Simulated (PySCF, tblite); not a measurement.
# C₆H₉FO: a rotation path, then NMR shifts on frames

How do NMR shifts of C₆H₉FO (`C#CC[C@@H](CF)OC`) change as the atoms move?

Programs: tblite 0.8.0 and PySCF 2.14.0, with density-fitted response routines of our own. Each step states its level of theory. These are calculated values for one molecule in the gas phase, unless marked as measured. Atoms are numbered from 0 throughout.

**1. The starting structure**

17 atoms, charge 0, multiplicity 1; geometry from: GFN2-xTB.

Bonds of the start (Å): C0–C1 1.20, C1–C2 1.45, C2–C3 1.54, C3–C4 1.53, C4–F5 1.38, C3–O6 1.41, O6–C7 1.41, C0–H8 1.05, C2–H9 1.09, C2–H10 1.09, C3–H11 1.10, C4–H12 1.09, C4–H13 1.09, C7–H14 1.10, C7–H15 1.09, C7–H16 1.09.

**2. The rotation path with GFN2-xTB**

The job: settings as JSON, then the geometry in Å.

```
{"job": {"kind": "neb", "xc": "GFN2-xTB", "basis": "xTB", "atoms": [2, 3, 6, 7], "turn": 120}, "charge": 0, "multiplicity": 1}
C     -3.300967     0.398668    -0.591532
C     -2.171923     0.153377    -0.902599
C     -0.796701    -0.128270    -1.252324
C      0.156570     0.138203    -0.077437
C     -0.117689    -0.860994     1.054548
F      0.302408    -0.369365     2.268207
O      1.465555     0.034006    -0.592457
C      2.474218     0.504348     0.271218
H     -4.295126     0.611868    -0.334542
H     -0.694561    -1.170828    -1.563396
H     -0.493151     0.505938    -2.088144
H     -0.014230     1.153904     0.318445
H      0.421383    -1.798172     0.883678
H     -1.192084    -1.044609     1.148007
H      2.286997     1.543690     0.565600
H      2.558896    -0.106438     1.174688
H      3.403409     0.446704    -0.291869
```

Level: GFN2-xTB climbing-image nudged elastic band, gas phase.

The run is started by

```bash
$ OMP_NUM_THREADS=1 python probes_run.py task.json out
```

The driver reads the jobs from task.json and runs them one after another.

Log:

```text
image   E - E0 / eV
  0       0.0000
  1       0.0188
  2       0.0652
  3       0.1328
  4       0.1837
  5       0.1781
  6       0.1427
  7       0.1269
  8       0.1085
```

Hardware: 1 thread of Arm Neoverse V2, shared host.

The final band, with the dihedral C2–C3–O6–C7:

```tsv
image	dihedral (°)	energy (eV)	energy (kcal/mol)
0	168	0.000	0.0
1	181	0.019	0.4
2	194	0.065	1.5
3	209	0.133	3.1
4	230	0.184	4.2
5	250	0.178	4.1
6	270	0.143	3.3
7	286	0.127	2.9
8	295	0.108	2.5
```

**3. NMR shieldings: image 0, PBE0/pcSseg-1**

The job: settings as JSON, then the geometry in Å.

```
{"job": {"kind": "nmr", "xc": "PBE0", "basis": "pcSseg-1", "pop": false}, "charge": 0, "multiplicity": 1}
C     -3.301000     0.398700    -0.591500
C     -2.171900     0.153400    -0.902600
C     -0.796700    -0.128300    -1.252300
C      0.156600     0.138200    -0.077400
C     -0.117700    -0.861000     1.054500
F      0.302400    -0.369400     2.268200
O      1.465600     0.034000    -0.592500
C      2.474200     0.504300     0.271200
H     -4.295100     0.611900    -0.334500
H     -0.694600    -1.170800    -1.563400
H     -0.493200     0.505900    -2.088100
H     -0.014200     1.153900     0.318400
H      0.421400    -1.798200     0.883700
H     -1.192100    -1.044600     1.148000
H      2.287000     1.543700     0.565600
H      2.558900    -0.106400     1.174700
H      3.403400     0.446700    -0.291900
```

With the program's defaults for keys left out, this is: GIAO PBE0/pcSseg-1 NMR shielding, non-relativistic, gas phase.

Log:

```text
coarse grid: 14272 points
cycle   1  E = -408.3638144477  dE =  9.886e-01  |g| = 7.085e-01  |ddm| = 3.673e+00
cycle   2  E = -408.2918059831  dE =  7.201e-02  |g| = 9.838e-01  |ddm| = 1.702e+00
cycle   3  E = -408.4538813881  dE = -1.621e-01  |g| = 1.140e-01  |ddm| = 1.073e+00
cycle   4  E = -408.4560419221  dE = -2.161e-03  |g| = 5.334e-02  |ddm| = 1.327e-01
cycle   5  E = -408.4565702764  dE = -5.284e-04  |g| = 2.632e-02  |ddm| = 4.977e-02
cycle   6  E = -408.4567348418  dE = -1.646e-04  |g| = 4.055e-03  |ddm| = 2.038e-02
cycle   7  E = -408.4567380419  dE = -3.200e-06  |g| = 1.526e-03  |ddm| = 4.065e-03
final grid: 138408 points
cycle   8  E = -408.5237904838  dE = -4.105e-05  |g| = 1.227e-02  |ddm| = 3.965e-02
cycle   9  E = -408.5237631961  dE =  2.729e-05  |g| = 1.769e-02  |ddm| = 2.363e-02
cycle  10  E = -408.5238185371  dE = -5.534e-05  |g| = 1.596e-03  |ddm| = 1.516e-02
cycle  11  E = -408.5238190573  dE = -5.203e-07  |g| = 3.626e-04  |ddm| = 1.712e-03
cycle  12  E = -408.5238190727  dE = -1.540e-08  |g| = 2.618e-04  |ddm| = 3.990e-04
cycle  13  E = -408.5238190896  dE = -1.686e-08  |g| = 3.041e-05  |ddm| = 1.912e-04
cycle  14  E = -408.5238190898  dE = -2.028e-10  |g| = 9.920e-06  |ddm| = 3.605e-05
converged SCF energy = -408.5238190898

GIAO shielding tensors (ppm)
atom      isotropic    diamagn.    paramagn.     s11        s22        s33       span
  0 C      109.487     257.032    -147.545     35.186     38.721    254.554    219.368
  1 C      101.140     264.397    -163.257      2.914      5.614    294.892    291.978
  2 C      163.402     246.042     -82.640    140.207    166.901    183.098     42.891
  3 C      101.190     245.174    -143.984     81.266     89.525    132.778     51.512
  4 C       93.980     244.804    -150.824     57.205     80.549    144.186     86.981
  5 F      411.242     473.105     -61.863    368.000    392.953    472.773    104.773
  6 O      285.688     397.380    -111.692    250.094    272.649    334.321     84.227
  7 C      125.906     244.104    -118.198     95.010    101.817    180.892     85.882
  8 H       30.243      34.125      -3.882     24.921     25.082     40.726     15.805
  9 H       29.630      28.555       1.075     25.335     29.275     34.280      8.945
 10 H       29.173      28.124       1.049     23.700     29.153     34.666     10.966
 11 H       27.974      32.058      -4.084     25.999     27.490     30.434      4.435
 12 H       26.941      30.044      -3.103     23.710     27.702     29.411      5.701
 13 H       26.412      29.981      -3.570     21.750     27.132     30.352      8.602
 14 H       28.300      29.260      -0.960     24.981     25.829     34.089      9.108
 15 H       27.755      29.301      -1.546     23.307     26.636     33.322     10.015
 16 H       27.888      28.045      -0.156     23.812     25.404     34.448     10.636
```

It took 26 s on 1 thread of Arm Neoverse V2, shared host; peak memory 0.83 GiB.

Shifts follow as δ = σ(reference) − σ, with reference shieldings (ppm) from runs at the same level and on the same kind of geometry: 1H TMS 31.72, 13C TMS 186.9, 19F CFCl3 170.9, 17O H2O 336.1. The references are single molecules in the gas phase, so shifts against H2O, NH3, PH3, H3PO4 or CFCl3 are not on the usual liquid scales and can be off by tens of ppm. Each atom is listed at this fixed geometry, with no averaging over motion; a spectrum would average atoms that exchange fast.

```tsv
atoms	environment	σ (ppm)	δ (ppm)
C4	sp3 CH2 bonded to F	94.0	92.9
C1	alkyne carbon	101.1	85.8
C3	sp3 CH bonded to O	101.2	85.7
C0	terminal alkyne carbon	109.5	77.4
C7	methyl carbon bonded to O	125.9	61.0
C2	propargylic sp3 CH2	163.4	23.5
H13	hydrogen on an sp3 CH2 bonded to F	26.41	5.31
H12	hydrogen on an sp3 CH2 bonded to F	26.94	4.78
H15	hydrogen on a methyl carbon bonded to O	27.76	3.96
H16	hydrogen on a methyl carbon bonded to O	27.89	3.83
H11	hydrogen on an sp3 CH bonded to O	27.97	3.74
H14	hydrogen on a methyl carbon bonded to O	28.30	3.42
H10	hydrogen on a propargylic sp3 CH2	29.17	2.54
H9	hydrogen on a propargylic sp3 CH2	29.63	2.09
H8	hydrogen on a terminal alkyne carbon	30.24	1.47
F5	fluorine on an sp3 carbon	411.2	-240.3
O6	ether oxygen	285.7	50.4
```

**4. Shielding tensors: image 2, PBE0/pcSseg-1**

The job: settings as JSON, then the geometry in Å.

```
{"job": {"kind": "nmr", "xc": "PBE0", "basis": "pcSseg-1", "pop": false}, "charge": 0, "multiplicity": 1}
C     -3.343400     0.181900    -0.598400
C     -2.195900     0.068300    -0.918300
C     -0.800300    -0.074800    -1.270300
C      0.132200     0.324700    -0.115100
C     -0.093500    -0.613800     1.074200
F      0.290300    -0.021700     2.253800
O      1.440700     0.270000    -0.647000
C      2.492300     0.293500     0.291700
H     -4.353200     0.283700    -0.334200
H     -0.590400    -1.113700    -1.540200
H     -0.567200     0.552100    -2.133300
H     -0.100300     1.351000     0.220900
H      0.489500    -1.533500     0.969700
H     -1.157500    -0.846600     1.171600
H      2.365200     1.087900     1.032600
H      2.583800    -0.664900     0.813500
H      3.400800     0.468000    -0.281300
```

Method: GIAO PBE0/pcSseg-1 NMR shielding, non-relativistic, gas phase.

Log:

```text
coarse grid: 14272 points
cycle   1  E = -408.3603893687  dE =  9.941e-01  |g| = 7.109e-01  |ddm| = 3.673e+00
cycle   2  E = -408.2876286350  dE =  7.276e-02  |g| = 9.876e-01  |ddm| = 1.774e+00
cycle   3  E = -408.4510892456  dE = -1.635e-01  |g| = 1.139e-01  |ddm| = 1.129e+00
cycle   4  E = -408.4532373372  dE = -2.148e-03  |g| = 5.353e-02  |ddm| = 1.347e-01
cycle   5  E = -408.4537716763  dE = -5.343e-04  |g| = 2.630e-02  |ddm| = 4.994e-02
cycle   6  E = -408.4539360286  dE = -1.644e-04  |g| = 4.057e-03  |ddm| = 2.035e-02
cycle   7  E = -408.4539392644  dE = -3.236e-06  |g| = 1.493e-03  |ddm| = 4.037e-03
final grid: 138408 points
cycle   8  E = -408.5210550450  dE = -4.964e-05  |g| = 1.236e-02  |ddm| = 3.982e-02
cycle   9  E = -408.5210279608  dE =  2.708e-05  |g| = 1.774e-02  |ddm| = 2.361e-02
cycle  10  E = -408.5210837432  dE = -5.578e-05  |g| = 1.665e-03  |ddm| = 1.534e-02
cycle  11  E = -408.5210843043  dE = -5.611e-07  |g| = 4.194e-04  |ddm| = 1.858e-03
cycle  12  E = -408.5210843284  dE = -2.408e-08  |g| = 2.781e-04  |ddm| = 4.459e-04
cycle  13  E = -408.5210843474  dE = -1.900e-08  |g| = 3.432e-05  |ddm| = 2.085e-04
cycle  14  E = -408.5210843476  dE = -2.515e-10  |g| = 1.084e-05  |ddm| = 3.912e-05
converged SCF energy = -408.5210843476

GIAO shielding tensors (ppm)
atom      isotropic    diamagn.    paramagn.     s11        s22        s33       span
  0 C      109.259     256.978    -147.720     34.538     38.844    254.394    219.856
  1 C      101.094     264.486    -163.392      2.248      6.387    294.647    292.399
  2 C      163.117     246.678     -83.561    140.295    165.481    183.576     43.281
  3 C      103.308     244.723    -141.414     85.075     91.736    133.114     48.039
  4 C       98.894     246.234    -147.340     59.207     82.324    155.151     95.944
  5 F      411.155     473.310     -62.155    361.398    403.356    468.713    107.315
  6 O      298.339     397.301     -98.961    258.543    290.938    345.537     86.994
  7 C      129.001     244.154    -115.153    103.135    103.942    179.925     76.790
  8 H       30.242      34.073      -3.831     24.899     25.091     40.734     15.835
  9 H       29.662      28.987       0.675     25.378     29.355     34.252      8.875
 10 H       29.123      27.967       1.157     23.624     29.136     34.610     10.985
 11 H       27.598      31.206      -3.608     25.107     27.223     30.463      5.356
 12 H       26.836      30.849      -4.013     24.242     27.308     28.956      4.714
 13 H       26.453      30.282      -3.830     21.478     26.752     31.128      9.651
 14 H       28.201      29.137      -0.935     24.644     26.134     33.825      9.180
 15 H       27.917      29.415      -1.498     24.078     25.948     33.727      9.649
 16 H       27.941      27.899       0.042     23.636     25.677     34.509     10.873
```

It took 26 s on 1 thread of Arm Neoverse V2, shared host; peak memory 0.83 GiB.

This run: δ C4 88.0, C1 85.8, C3 83.6, C0 77.7, H13 5.26, H12 4.88 ppm.

(Continued in part 2 of 2.)
